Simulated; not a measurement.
# Ti: candidate structures, part 2 of 4

Aim: relax 2 candidate structures of Ti by the same steps and rank them by energy.

DFT PBEsol, scalar-relativistic, plane waves, PAW. The steps go on from the part before.

## (6) A loose first relaxation (candidate B)

File input.yaml:

```yaml
crystal:
  lattice:
    - [3.1452150183, 0.0, 0.0]
    - [-1.5726075091, 2.7238361062, 0.0]
    - [0.0, 0.0, 8.5662360253]
  atoms:
    - { symbol: Ti, position: [0.0, 0.0, 0.25] }
    - { symbol: Ti, position: [0.0, 0.0, 0.75] }
    - { symbol: Ti, position: [0.3333333333, 0.6666666667, 0.75] }
    - { symbol: Ti, position: [0.6666666667, 0.3333333333, 0.25] }
basis:
  ecutwfc: 420
kpoints:
  mp_grid: { grid: [6, 6, 2] }
hamiltonian:
  xc: pbesol
scf:
  occupations: { method: gaussian, width: 0.1 }
  lower_state_search: "off"
output:
  forces: true
  stress: true
  eigenvalues: true
relax:
  adjacent_minimum: "off"
  f_tol: 0.04
  max_steps: 70
  cell: { stress_tol: 0.4 }
```

Standard output:

```text
Warning: RAYON_NUM_THREADS=1 ignored (pool sized by the plan → 1); use --threads N
Engine: dft, x86_64-unknown-linux-gnu
Pseudopotentials: kind: paw
Pseudopotential: Ti, paw, valence charge 12, recommended cutoff 420 eV (normal), Ti.paw
Functional definition: PBEsol
  exchange = pbesol_x
  correlation = pbesol_c
Crystal: 4 atoms, lattice volume = 73.387 Å³
Basis set: ecut = 420 eV, 1409 PW (Γ), exchange–correlation on 48×48×120 points (8 copies of the dense FFT grid, shifted against one another)
Bands: 29, of which v1, the nominal top of the filled ones, is band 24 counted from 1 (23 counted from 0)
Symmetry: 24 space group operations
Space group: P63/mmc (ITA 194), of the structure as read, at distance tolerance 4.2e-5 Å
k-points: 14 of 72
Non-local potential: Ti, projectors of the file, l = 0: 3, l = 1: 2, l = 2: 3, l = 3: 1
PAW form: soft (Blöchl's): semilocal exchange-correlation on the pseudo side does not see the compensation charge
PAW frozen core: Ti, regenerated for the run's functional, and the local potential with it (the file was generated under x = pbe(κ = 0.804, μ = 0.2195149727645171), c = pbe(β = 0.06672455060314922))
PAW one-centre angular grid: Ti, 590 points (default); XC on 64 Gauss nodes
Initial density: superposition of atomic densities (neutral atoms: chi_scale 0, normalization atom), corrected by the library's trained network
Initial wavefunctions: pseudopotential atomic-orbital guess
Functional: x = pbesol(κ = 0.804, μ = 0.12345679012345678), c = pbesol(β = 0.046)
SCF iter   1: F=—  HF=-9878.083248 eV  |F-HF|=—  |Δ(HF+E_count)|=         —  Δρ=7.65e-2  dr2=5.19e0  ethr=1.77e-3  ⟨swp⟩=4.9  Hψ=1586  notcnv=0
preconditioner: auto → LDOS  [metal: Δε(μ)=0.083 eV  Ē_g=3.134 eV  σ=0.100 eV  W_gap=0.44  n_scr=24 (ndim 8)  ℏωp=17.3 eV  f_vac=0.017  D(μ)=4.45/eV (n_scr^D=50)  β→1.0]
SCF iter   2: F=—  HF=-9877.448646 eV  |F-HF|=—  |Δ(HF+E_count)|=   6.35e-1  Δρ=7.50e-2  dr2=3.87e0  ethr=1.77e-3  ⟨swp⟩=3.4  Hψ=1011  notcnv=0  defer=4
preconditioner: auto → Kerker (q_TF=auto, 2.542 Å⁻¹)  [metal: Δε(μ)=0.076 eV  Ē_g=3.188 eV  σ=0.100 eV  W_gap=0.40  n_scr=24 (ndim 8)  ℏωp=17.3 eV  f_vac=0.006  D(μ)=9.02/eV (n_scr^D=138)  β→0.5]
SCF iter   3: F=—  HF=-9876.622197 eV  |F-HF|=—  |Δ(HF+E_count)|=   8.26e-1  Δρ=8.72e-3  dr2=5.42e-2  ethr=1.77e-3  ⟨swp⟩=2.9  Hψ=926  notcnv=0  defer=5
SCF iter   4: F=—  HF=-9876.615485 eV  |F-HF|=—  |Δ(HF+E_count)|=   6.71e-3  Δρ=3.21e-3  dr2=4.74e-3  ethr=1.13e-4  ⟨swp⟩=2.1  Hψ=604  notcnv=0  defer=4
SCF iter   5: F=—  HF=-9876.615843 eV  |F-HF|=—  |Δ(HF+E_count)|=   3.57e-4  Δρ=1.32e-3  dr2=9.71e-4  ethr=9.88e-6  ⟨swp⟩=2.0  Hψ=509  notcnv=0  defer=4
SCF iter   6: F=—  HF=-9876.615852 eV  |F-HF|=—  |Δ(HF+E_count)|=   9.54e-6  Δρ=4.26e-4  dr2=2.85e-4  ethr=2.02e-6  ⟨swp⟩=2.4  Hψ=597  notcnv=0  defer=4
SCF iter   7: F=—  HF=-9876.615817 eV  |F-HF|=—  |Δ(HF+E_count)|=   3.55e-5  Δρ=1.43e-4  dr2=4.08e-5  ethr=5.93e-7  ⟨swp⟩=1.8  Hψ=429  notcnv=0  defer=4
SCF iter   8: F=—  HF=-9876.615635 eV  |F-HF|=—  |Δ(HF+E_count)|=   1.82e-4  Δρ=3.86e-5  dr2=1.82e-6  ethr=8.49e-8  ⟨swp⟩=2.0  Hψ=474  notcnv=0  defer=4
SCF iter   9: F=-9876.615635 eV  HF=-9876.615635 eV  |F-HF|=5.70e-8  |Δ(HF+E_count)|=   1.76e-7  Δρ=1.36e-5  dr2=9.05e-8  ethr=2.08e-10  ⟨swp⟩=5.7  Hψ=1826  notcnv=0
SCF 1 converged in 9 iterations: F = -9876.615635 eV  dr2 = 9.05e-8
relax step   1: F+E_penalty+E_count = -9876.61563484 eV  Δ(F+E_penalty+E_count) = +0.000e0 eV  max|allowed force component| = 7.401e-16 eV/Å  Δτ_max = 0.0000 Å  P = +49.875 GPa  Ω = 73.387 Å³  (9 SCF iters, dr2 threshold 1.00e-7 eV, accepted)
Crystal: 4 atoms, lattice volume = 79.383 Å³
Basis set: ecut = 420 eV, 1553 PW (Γ), exchange–correlation on 48×48×120 points (8 copies of the dense FFT grid, shifted against one another)
Initial density: handed on by an earlier stage of this run
Initial wavefunctions: those handed on with the density
SCF iter   1: F=—  HF=-9879.924224 eV  |F-HF|=—  |Δ(HF+E_count)|=         —  Δρ=3.51e-2  dr2=2.06e0  ethr=3.10e-3  ⟨swp⟩=7.8  Hψ=1849  notcnv=0
preconditioner: auto → Kerker (q_TF=auto, 2.509 Å⁻¹)  [metal: Δε(μ)=0.019 eV  Ē_g=2.628 eV  σ=0.100 eV  W_gap=0.11  n_scr=24 (ndim 8)  ℏωp=16.7 eV  f_vac=0.000  D(μ)=12.15/eV (n_scr^D=188)]
SCF iter   2: F=—  HF=-9879.631089 eV  |F-HF|=—  |Δ(HF+E_count)|=   2.93e-1  Δρ=1.61e-2  dr2=5.78e-1  ethr=3.10e-3  ⟨swp⟩=2.0  Hψ=579  notcnv=0  defer=3
SCF iter   3: F=—  HF=-9879.521263 eV  |F-HF|=—  |Δ(HF+E_count)|=   1.10e-1  Δρ=4.12e-3  dr2=3.50e-2  ethr=1.21e-3  ⟨swp⟩=2.0  Hψ=550  notcnv=0  defer=3
SCF iter   4: F=—  HF=-9879.515935 eV  |F-HF|=—  |Δ(HF+E_count)|=   5.33e-3  Δρ=2.26e-3  dr2=7.31e-3  ethr=7.29e-5  ⟨swp⟩=2.0  Hψ=562  notcnv=0  defer=3
SCF iter   5: F=—  HF=-9879.515379 eV  |F-HF|=—  |Δ(HF+E_count)|=   5.56e-4  Δρ=1.65e-3  dr2=2.75e-3  ethr=1.52e-5  ⟨swp⟩=2.0  Hψ=507  notcnv=0  defer=3
SCF iter   6: F=—  HF=-9879.515097 eV  |F-HF|=—  |Δ(HF+E_count)|=   2.82e-4  Δρ=2.95e-4  dr2=6.30e-5  ethr=5.74e-6  ⟨swp⟩=2.0  Hψ=505  notcnv=0  defer=3
SCF iter   7: F=—  HF=-9879.514902 eV  |F-HF|=—  |Δ(HF+E_count)|=   1.94e-4  Δρ=5.74e-5  dr2=3.05e-6  ethr=1.31e-7  ⟨swp⟩=2.0  Hψ=515  notcnv=0  defer=3
SCF iter   8: F=-9879.514904 eV  HF=-9879.514904 eV  |F-HF|=4.86e-8  |Δ(HF+E_count)|=   1.11e-6  Δρ=1.72e-5  dr2=2.68e-7  ethr=8.33e-10  ⟨swp⟩=7.4  Hψ=1915  notcnv=0
SCF 2 converged in 8 iterations: F = -9879.514904 eV  dr2 = 2.68e-7
relax step   2: F+E_penalty+E_count = -9879.51490352 eV  Δ(F+E_penalty+E_count) = -2.899e0 eV  max|allowed force component| = 2.035e-16 eV/Å  Δτ_max = 0.0000 Å  P = +25.931 GPa  Ω = 79.383 Å³  energy of the carried Pulay correction = -4.422e-3 eV  (8 SCF iters, dr2 threshold 4.00e-7 eV, accepted)
Crystal: 4 atoms, lattice volume = 82.339 Å³
Basis set: ecut = 420 eV, 1611 PW (Γ), exchange–correlation on 48×48×120 points (8 copies of the dense FFT grid, shifted against one another)
iter 1 solved again at ethr=2.19e-3 eV; its pass at ethr=3.10e-3 eV (dr2=1.05e0 eV) is discarded
SCF iter   1: F=—  HF=-9881.794302 eV  |F-HF|=—  |Δ(HF+E_count)|=         —  Δρ=2.85e-2  dr2=1.05e0  ethr=2.19e-3  ⟨swp⟩=1.0  Hψ=2374  notcnv=0
preconditioner: auto → Kerker (q_TF=auto, 2.494 Å⁻¹)  [metal: Δε(μ)=0.040 eV  Ē_g=2.283 eV  σ=0.100 eV  W_gap=0.22  n_scr=24 (ndim 8)  ℏωp=16.4 eV  f_vac=0.000  D(μ)=14.44/eV (n_scr^D=248)]
SCF iter   2: F=—  HF=-9881.624041 eV  |F-HF|=—  |Δ(HF+E_count)|=   1.70e-1  Δρ=1.20e-2  dr2=2.41e-1  ethr=2.19e-3  ⟨swp⟩=2.1  Hψ=468  notcnv=0
SCF iter   3: F=—  HF=-9881.577059 eV  |F-HF|=—  |Δ(HF+E_count)|=   4.70e-2  Δρ=3.55e-3  dr2=2.23e-2  ethr=5.02e-4  ⟨swp⟩=2.1  Hψ=589  notcnv=0
SCF iter   4: F=—  HF=-9881.572575 eV  |F-HF|=—  |Δ(HF+E_count)|=   4.48e-3  Δρ=1.05e-3  dr2=1.20e-3  ethr=4.66e-5  ⟨swp⟩=2.0  Hψ=524  notcnv=0
SCF iter   5: F=—  HF=-9881.572604 eV  |F-HF|=—  |Δ(HF+E_count)|=   2.91e-5  Δρ=6.05e-4  dr2=3.88e-4  ethr=2.50e-6  ⟨swp⟩=2.0  Hψ=504  notcnv=0
SCF iter   6: F=—  HF=-9881.572415 eV  |F-HF|=—  |Δ(HF+E_count)|=   1.90e-4  Δρ=2.45e-4  dr2=6.30e-5  ethr=8.08e-7  ⟨swp⟩=2.0  Hψ=512  notcnv=0
SCF iter   7: F=—  HF=-9881.572418 eV  |F-HF|=—  |Δ(HF+E_count)|=   3.00e-6  Δρ=5.38e-5  dr2=2.85e-6  ethr=1.31e-7  ⟨swp⟩=2.0  Hψ=501  notcnv=0
SCF iter   8: F=-9881.572418 eV  HF=-9881.572418 eV  |F-HF|=2.50e-9  |Δ(HF+E_count)|=   6.23e-7  Δρ=1.11e-5  dr2=1.41e-7  ethr=8.33e-10  ⟨swp⟩=6.9  Hψ=1900  notcnv=0
SCF 3 converged in 8 iterations: F = -9881.572418 eV  dr2 = 1.41e-7
relax step   3: F+E_penalty+E_count = -9881.57241822 eV  Δ(F+E_penalty+E_count) = -2.058e0 eV  max|allowed force component| = 1.110e-16 eV/Å  Δτ_max = 0.0000 Å  P = +14.682 GPa  Ω = 82.339 Å³  energy of the carried Pulay correction = -7.214e-3 eV  (8 SCF iters, dr2 threshold 4.00e-7 eV, accepted)
[... from here on, the SCF cycles and remarks between the steps are left out ...]
relax step   4: F+E_penalty+E_count = -9883.02493837 eV  Δ(F+E_penalty+E_count) = -1.453e0 eV  max|allowed force component| = 7.494e-16 eV/Å  Δτ_max = 0.0000 Å  P = +7.389 GPa  Ω = 83.483 Å³  energy of the carried Pulay correction = -8.830e-3 eV  (8 SCF iters, dr2 threshold 4.00e-7 eV, accepted)
relax step   5: F+E_penalty+E_count = -9884.14370825 eV  Δ(F+E_penalty+E_count) = -1.119e0 eV  max|allowed force component| = 7.494e-16 eV/Å  Δτ_max = 0.0000 Å  P = +3.184 GPa  Ω = 82.561 Å³  energy of the carried Pulay correction = -9.118e-3 eV  (8 SCF iters, dr2 threshold 4.00e-7 eV, accepted)
relax step   6: F+E_penalty+E_count = -9885.19026493 eV  Δ(F+E_penalty+E_count) = -1.047e0 eV  max|allowed force component| = 4.811e-16 eV/Å  Δτ_max = 0.0000 Å  P = +0.243 GPa  Ω = 80.379 Å³  energy of the carried Pulay correction = -8.562e-3 eV  (7 SCF iters, dr2 threshold 4.00e-7 eV, accepted)
relax step   7: F+E_penalty+E_count = -9886.37008363 eV  Δ(F+E_penalty+E_count) = -1.180e0 eV  max|allowed force component| = 1.295e-16 eV/Å  Δτ_max = 0.0000 Å  P = -3.301 GPa  Ω = 78.567 Å³  energy of the carried Pulay correction = -8.255e-3 eV  (7 SCF iters, dr2 threshold 4.00e-7 eV, accepted)
relax step   8: F+E_penalty+E_count = -9887.37854340 eV  Δ(F+E_penalty+E_count) = -1.008e0 eV  max|allowed force component| = 2.405e-16 eV/Å  Δτ_max = 0.0000 Å  P = -3.705 GPa  Ω = 74.968 Å³  energy of the carried Pulay correction = -6.608e-3 eV  (7 SCF iters, dr2 threshold 4.00e-7 eV, accepted)
relax step   9: F+E_penalty+E_count = -9888.27220243 eV  Δ(F+E_penalty+E_count) = -8.937e-1 eV  max|allowed force component| = 2.313e-16 eV/Å  Δτ_max = 0.0000 Å  P = -1.876 GPa  Ω = 70.799 Å³  energy of the carried Pulay correction = -4.418e-3 eV  (7 SCF iters, dr2 threshold 4.00e-7 eV, accepted)
relax step  10: F+E_penalty+E_count = -9889.00389629 eV  Δ(F+E_penalty+E_count) = -7.317e-1 eV  max|allowed force component| = 1.318e-16 eV/Å  Δτ_max = 0.0000 Å  P = -8.664 GPa  Ω = 71.090 Å³  energy of the carried Pulay correction = -5.627e-3 eV  (7 SCF iters, dr2 threshold 4.00e-7 eV, accepted)
relax step  11: F+E_penalty+E_count = -9889.50555993 eV  Δ(F+E_penalty+E_count) = -5.017e-1 eV  max|allowed force component| = 1.688e-16 eV/Å  Δτ_max = 0.0000 Å  P = -0.372 GPa  Ω = 64.935 Å³  energy of the carried Pulay correction = -1.661e-3 eV  (7 SCF iters, dr2 threshold 4.00e-7 eV, accepted)
relax step  12: F+E_penalty+E_count = -9889.66438857 eV  Δ(F+E_penalty+E_count) = -1.588e-1 eV  max|allowed force component| = 1.712e-16 eV/Å  Δτ_max = 0.0000 Å  P = +3.074 GPa  Ω = 61.074 Å³  energy of the carried Pulay correction = +6.435e-4 eV  (7 SCF iters, dr2 threshold 4.00e-7 eV, accepted)
relax step  13: F+E_penalty+E_count = -9889.68404716 eV  Δ(F+E_penalty+E_count) = -1.966e-2 eV  max|allowed force component| = 1.480e-16 eV/Å  Δτ_max = 0.0000 Å  P = -0.586 GPa  Ω = 62.632 Å³  energy of the carried Pulay correction = -4.834e-4 eV  (6 SCF iters, dr2 threshold 4.00e-7 eV, accepted)
relax step  14: F+E_penalty+E_count = -9889.68460221 eV  Δ(F+E_penalty+E_count) = -5.551e-4 eV  max|allowed force component| = 2.082e-16 eV/Å  Δτ_max = 0.0000 Å  P = -0.026 GPa  Ω = 62.422 Å³  energy of the carried Pulay correction = -3.233e-4 eV  (6 SCF iters, dr2 threshold 4.00e-7 eV, accepted)
relax step  15: F+E_penalty+E_count = -9890.72120791 eV  Δ(F+E_penalty+E_count) = -1.037e0 eV  max|allowed force component| = 3.331e-16 eV/Å  Δτ_max = 0.0000 Å  P = +17.574 GPa  Ω = 62.422 Å³  stress off target by 2.63e1 GPa  SCF on the basis re-selected at this cell (its energy is not comparable with the rows above)  (7 SCF iters)
relax step  16: F+E_penalty+E_count = -9891.36711504 eV  Δ(F+E_penalty+E_count) = -6.459e-1 eV  max|allowed force component| = 2.984e-16 eV/Å  Δτ_max = 0.0000 Å  P = +11.654 GPa  Ω = 65.769 Å³  energy of the carried Pulay correction = -5.622e-4 eV  (6 SCF iters, dr2 threshold 4.00e-7 eV, accepted)
relax step  17: F+E_penalty+E_count = -9891.72198888 eV  Δ(F+E_penalty+E_count) = -3.549e-1 eV  max|allowed force component| = 2.336e-16 eV/Å  Δτ_max = 0.0000 Å  P = +5.469 GPa  Ω = 69.782 Å³  energy of the carried Pulay correction = -1.213e-3 eV  (6 SCF iters, dr2 threshold 4.00e-7 eV, accepted)
relax step  18: F+E_penalty+E_count = -9891.80681478 eV  Δ(F+E_penalty+E_count) = -8.483e-2 eV  max|allowed force component| = 8.038e-17 eV/Å  Δτ_max = 0.0000 Å  P = -0.406 GPa  Ω = 74.108 Å³  energy of the carried Pulay correction = -1.896e-3 eV  (6 SCF iters, dr2 threshold 4.00e-7 eV, accepted)
relax step  19: F+E_penalty+E_count = -9891.81097888 eV  Δ(F+E_penalty+E_count) = -4.164e-3 eV  max|allowed force component| = 1.411e-16 eV/Å  Δτ_max = 0.0000 Å  P = -0.094 GPa  Ω = 73.932 Å³  energy of the carried Pulay correction = -1.861e-3 eV  (6 SCF iters, dr2 threshold 4.00e-7 eV, accepted)
relax step  20: F+E_penalty+E_count = -9891.81122968 eV  Δ(F+E_penalty+E_count) = -2.508e-4 eV  max|allowed force component| = 5.378e-17 eV/Å  Δτ_max = 0.0000 Å  P = +0.009 GPa  Ω = 73.878 Å³  energy of the carried Pulay correction = -1.850e-3 eV  (6 SCF iters, dr2 threshold 4.00e-7 eV, accepted)
relax step  21: F+E_penalty+E_count = -9891.83476347 eV  Δ(F+E_penalty+E_count) = -2.353e-2 eV  max|allowed force component| = 3.469e-17 eV/Å  Δτ_max = 0.0000 Å  P = +0.726 GPa  Ω = 73.878 Å³  stress off target by 9.97e-1 GPa  SCF on the basis re-selected at this cell (its energy is not comparable with the rows above)  (6 SCF iters)
relax step  22: F+E_penalty+E_count = -9891.83698749 eV  Δ(F+E_penalty+E_count) = -2.224e-3 eV  max|allowed force component| = 5.089e-17 eV/Å  Δτ_max = 0.0000 Å  P = +0.141 GPa  Ω = 74.452 Å³  energy of the carried Pulay correction = -6.843e-5 eV  (6 SCF iters, dr2 threshold 4.00e-7 eV, accepted)
iter 1 solved again at ethr=7.62e-8 eV; its pass at ethr=3.10e-3 eV (dr2=3.66e-5 eV) is discarded
SCF iter   1: F=—  HF=-9891.837038 eV  |F-HF|=—  |Δ(HF+E_count)|=         —  Δρ=4.63e-5  dr2=3.73e-8  ethr=7.62e-8  ⟨swp⟩=3.4  Hψ=2635  notcnv=0
preconditioner: auto → Kerker (q_TF=auto, 2.536 Å⁻¹)  [metal: Δε(μ)=0.010 eV  Ē_g=2.359 eV  σ=0.100 eV  W_gap=0.06  n_scr=20 (ndim 8)  ℏωp=17.2 eV  f_vac=0.000  D(μ)=9.41/eV (n_scr^D=132)]
SCF iter   2: F=—  HF=-9891.837056 eV  |F-HF|=—  |Δ(HF+E_count)|=   1.81e-5  Δρ=2.35e-5  dr2=1.07e-8  ethr=7.76e-11  ⟨swp⟩=2.3  Hψ=736  notcnv=0
iter 3 did not close the SCF: its close was put off for the readings that it lacked (scf_convergence_deferred on its scf_iter line)
SCF iter   3: F=-9891.837056 eV  HF=-9891.837056 eV  |F-HF|=1.06e-9  |Δ(HF+E_count)|=   1.84e-7  Δρ=1.59e-6  dr2=6.31e-10  ethr=2.23e-11  ⟨swp⟩=1.6  Hψ=419  notcnv=0
iter 4 did not close the SCF: its close was put off for the readings that it lacked (scf_convergence_deferred on its scf_iter line)
SCF iter   4: F=-9891.837056 eV  HF=-9891.837056 eV  |F-HF|=0.00e0  |Δ(HF+E_count)|=  6.20e-10  Δρ=3.36e-7  dr2=4.12e-11  ethr=1.31e-12  ⟨swp⟩=1.9  Hψ=477  notcnv=0
iter 5 did not close the SCF: its close was put off for the readings that it lacked (scf_convergence_deferred on its scf_iter line)
SCF iter   5: F=-9891.837056 eV  HF=-9891.837056 eV  |F-HF|=0.00e0  |Δ(HF+E_count)|=  9.09e-12  Δρ=1.21e-7  dr2=8.45e-12  ethr=1.00e-12  ⟨swp⟩=1.0  Hψ=406  notcnv=0
iter 6 did not close the SCF: its close was put off for the readings that it lacked (scf_convergence_deferred on its scf_iter line)
SCF iter   6: F=-9891.837056 eV  HF=-9891.837056 eV  |F-HF|=3.64e-12  |Δ(HF+E_count)|=    0.00e0  Δρ=2.92e-8  dr2=3.71e-13  ethr=1.00e-12  ⟨swp⟩=1.0  Hψ=406  notcnv=0
SCF iter   7: F=-9891.837056 eV  HF=-9891.837056 eV  |F-HF|=1.82e-12  |Δ(HF+E_count)|=  3.64e-12  Δρ=1.35e-8  dr2=4.97e-14  ethr=1.00e-12  ⟨swp⟩=1.1  Hψ=881  notcnv=0
SCF 23 converged in 7 iterations: F = -9891.837056 eV  dr2 = 4.97e-14
relax step  23: F+E_penalty+E_count = -9891.83705626 eV  Δ(F+E_penalty+E_count) = -6.876e-5 eV  max|allowed force component| = 4.192e-17 eV/Å  Δτ_max = 0.0000 Å  P = +0.137 GPa  Ω = 74.452 Å³  stress off target by 1.85e-1 GPa  SCF on the basis re-selected at this cell (its energy is not comparable with the rows above)  (7 SCF iters)
basis re-selected at this cell: Δ(F+E_penalty+E_count) = -6.876e-5 eV, ΔP = -0.004 GPa vs the last step (what re-selecting the basis moved, of the pressure what is left beyond the Pulay correction that the steps carried, after the strain that the cell walked since its last selection, with what the two solves' SCF thresholds leave and, on support functions, any second-order correction that the steps lacked; it is no measure of the basis error at this ecutwfc). This SCF's stress stands 1.85e-1 GPa from its target on what of the cell is left free (relax.cell.stress_tol is 4.00e-1 GPa) and its largest allowed force component is 4.19e-17 eV/Å (relax.f_tol is 4.00e-2 eV/Å): within both
SCF converged after 7 iterations
Free energy (F): -9891.837056 eV
Harris-Foulkes:  -9891.837056 eV  (|F-HF|=1.82e-12)
Internal energy: -9891.790006 eV  (E = F + TS)
E sigma→0 (E₀):  -9891.813531 eV
Entropy (-TS):   -0.047051 eV (-11.763 meV/atom)
Fermi energy:    11.848534 eV
--- Per-component energies (eV) ---
  E_band       = -689.991309
  E_kinetic    = 1098.791446
  E_local      = -3859.488063  (includes V_loc(G=0)·N_el)
  E_nonlocal   = 46.256074
  E_hartree    = 1600.851911
  E_xc         = -386.366042
  E_vxc        = -485.550621  (∫ρ·V_xc dr)
  E_paw        = -4095.984000  (= ΣΔE_a)
  E_vpaw       = -691.704445  (= ΣTr[D̂ρ^β])
  E_aug_tail   = 0.000470  (compensation charges beyond the density's cutoff)
  E_ewald      = -4296.409339
  E_core_change = 0.557537  (= ΣΔE_core)
  E_smearing   = -0.047051  (= −TS)
  E_closure    = 0.000000  (closes the sum)
  Σ components = -9891.837056   (vs F -9891.837056, Δ=0.00e0)
--- Forces (eV/Å), atoms counted from 1 ---
  atom   1  Ti     0.00000000    -0.00000000    -0.00000000
  atom   2  Ti    -0.00000000     0.00000000     0.00000000
  atom   3  Ti     0.00000000     0.00000000    -0.00000000
  atom   4  Ti    -0.00000000     0.00000000     0.00000000
  max |Σ_I F_I| component: 1.73e-17 eV/Å
--- Stress (GPa, compression-positive) ---
        0.184710      -0.000000       0.000000
       -0.000000       0.184710       0.000000
        0.000000       0.000000       0.040899
  P = ⅓ Tr σ = 0.1368 GPa (1.368 kbar)
--- Band table (eV; the first three rows and the last of 14) ---
  k-point 0: bands = ["-44.9448", "-44.9074", "-44.3978", "-43.2945", "-22.7968", "-21.3725", "-21.3432", "-21.3432", "-21.3115", "-21.3115", "-21.2990", "-20.4722", "-20.4722", "-19.8422", "-19.8422", "-18.1873", "6.4036", "9.8142", "9.8142", "10.1353", "10.5471", "11.2645", "11.2645", "11.7140", "11.7140", "12.2426", "12.2426", "12.9129", "12.9129"]
  k-point 1: bands = ["-44.9218", "-44.9218", "-43.8803", "-43.8803", "-21.3557", "-21.3557", "-21.3128", "-21.3128", "-21.3128", "-21.3128", "-20.6213", "-20.6213", "-20.1823", "-20.1823", "-20.1823", "-20.1823", "8.4821", "8.4821", "10.6932", "10.6932", "10.6932", "10.6932", "12.3437", "12.3437", "12.3437", "12.3437", "13.1924", "13.1924", "13.7728"]
  k-point 2: bands = ["-44.9391", "-44.9076", "-44.4027", "-43.2958", "-22.7947", "-21.3828", "-21.3699", "-21.3537", "-21.3038", "-21.2845", "-21.2678", "-20.4997", "-20.4634", "-19.8504", "-19.8366", "-18.1874", "6.7327", "9.6742", "9.7232", "10.1399", "10.5431", "10.9551", "11.1775", "11.4819", "12.0961", "12.4917", "12.5274", "12.6924", "12.8346"]
  k-point 13: bands = ["-44.9129", "-44.9129", "-43.8906", "-43.8906", "-21.4143", "-21.4143", "-21.2898", "-21.2898", "-21.2344", "-21.2344", "-20.6289", "-20.6289", "-20.2665", "-20.2665", "-20.1346", "-20.1346", "9.8850", "9.8850", "10.1514", "10.1514", "10.6739", "10.6739", "11.6984", "11.6984", "12.4138", "12.4138", "12.4226", "12.4226", "13.7599"]
--- Relaxed structure (20 steps of the walk, 20 accepted, 3 SCFs on fresh bases) ---
  F+E_penalty+E_count = -9891.83705626 eV   max|allowed force component| = 4.192e-17 eV/Å   (the final SCF, on the basis selected at the relaxed cell)
  cell:  # Å, volume = 74.4525 Å³
    - [4.537680420035014, -4.1647790158345495e-11, 0.0]
    - [-2.268840209981439, 3.9297465180263886, 0.0]
    - [0.0, 0.0, 4.175233773581838]
  atoms:
    - { symbol: Ti, position: [-1.8721097247701474e-33, -3.234271270295664e-34, 0.24999999999999997] }
    - { symbol: Ti, position: [6.04536886545205e-34, 9.60246209774128e-35, 0.7499999999999999] }
    - { symbol: Ti, position: [0.3333333333333332, 0.6666666666666666, 0.7499999999999999] }
    - { symbol: Ti, position: [0.6666666666666667, 0.33333333333333326, 0.24999999999999997] }
```

It took 22 s on 1 thread of an x86-64 CPU, shared host; peak memory 0.42 GiB.

The steps of the relaxation:

| step | E - E(step 1) (eV/cell) | largest force component (eV/Å) | pressure (GPa) | volume (Å³) |
| --- | --- | --- | --- | --- |
| 1 | 0.0000 | 0.0000 | 49.87 | 73.39 |
| 2 | -2.8993 | 0.0000 | 25.93 | 79.38 |
| 3 | -4.9568 | 0.0000 | 14.68 | 82.34 |
| 4 | -6.4093 | 0.0000 | 7.39 | 83.48 |
| 5 | -7.5281 | 0.0000 | 3.18 | 82.56 |
| 6 | -8.5746 | 0.0000 | 0.24 | 80.38 |
| 7 | -9.7544 | 0.0000 | -3.30 | 78.57 |
| 8 | -10.7629 | 0.0000 | -3.70 | 74.97 |
| 9 | -11.6566 | 0.0000 | -1.88 | 70.80 |
| 10 | -12.3883 | 0.0000 | -8.66 | 71.09 |
| 11 | -12.8899 | 0.0000 | -0.37 | 64.93 |
| 12 | -13.0488 | 0.0000 | 3.07 | 61.07 |
| 13 | -13.0684 | 0.0000 | -0.59 | 62.63 |
| 14 | -13.0690 | 0.0000 | -0.03 | 62.42 |
| 15 | -14.1056 | 0.0000 | 17.57 | 62.42 |
| 16 | -14.7515 | 0.0000 | 11.65 | 65.77 |
| 17 | -15.1064 | 0.0000 | 5.47 | 69.78 |
| 18 | -15.1912 | 0.0000 | -0.41 | 74.11 |
| 19 | -15.1953 | 0.0000 | -0.09 | 73.93 |
| 20 | -15.1956 | 0.0000 | 0.01 | 73.88 |
| 21 | -15.2191 | 0.0000 | 0.73 | 73.88 |
| 22 | -15.2214 | 0.0000 | 0.14 | 74.45 |
| 23 | -15.2214 | 0.0000 | 0.14 | 74.45 |

Step 1 is the start. Steps 15, 21, 23 each repeat the geometry before them on a plane-wave basis chosen anew, so the energy can jump there without any move.

|  | before | after | change |
| --- | --- | --- | --- |
| a (Å) | 3.145 | 4.538 | +44.3 % |
| b (Å) | 3.145 | 4.538 | +44.3 % |
| c (Å) | 8.566 | 4.175 | -51.3 % |
| volume (Å³/atom) | 18.35 | 18.61 | +1.5 % |
| shortest distance (Å) | 1.816 | 2.088 | +15.0 % |
| space group (0.01 Å) | P6_3/mmc | P6_3/mmc | same |

The run keeps the 24 symmetry operations of the start, so it could not have lowered the symmetry.

(Part 2 of 4 ends here.)
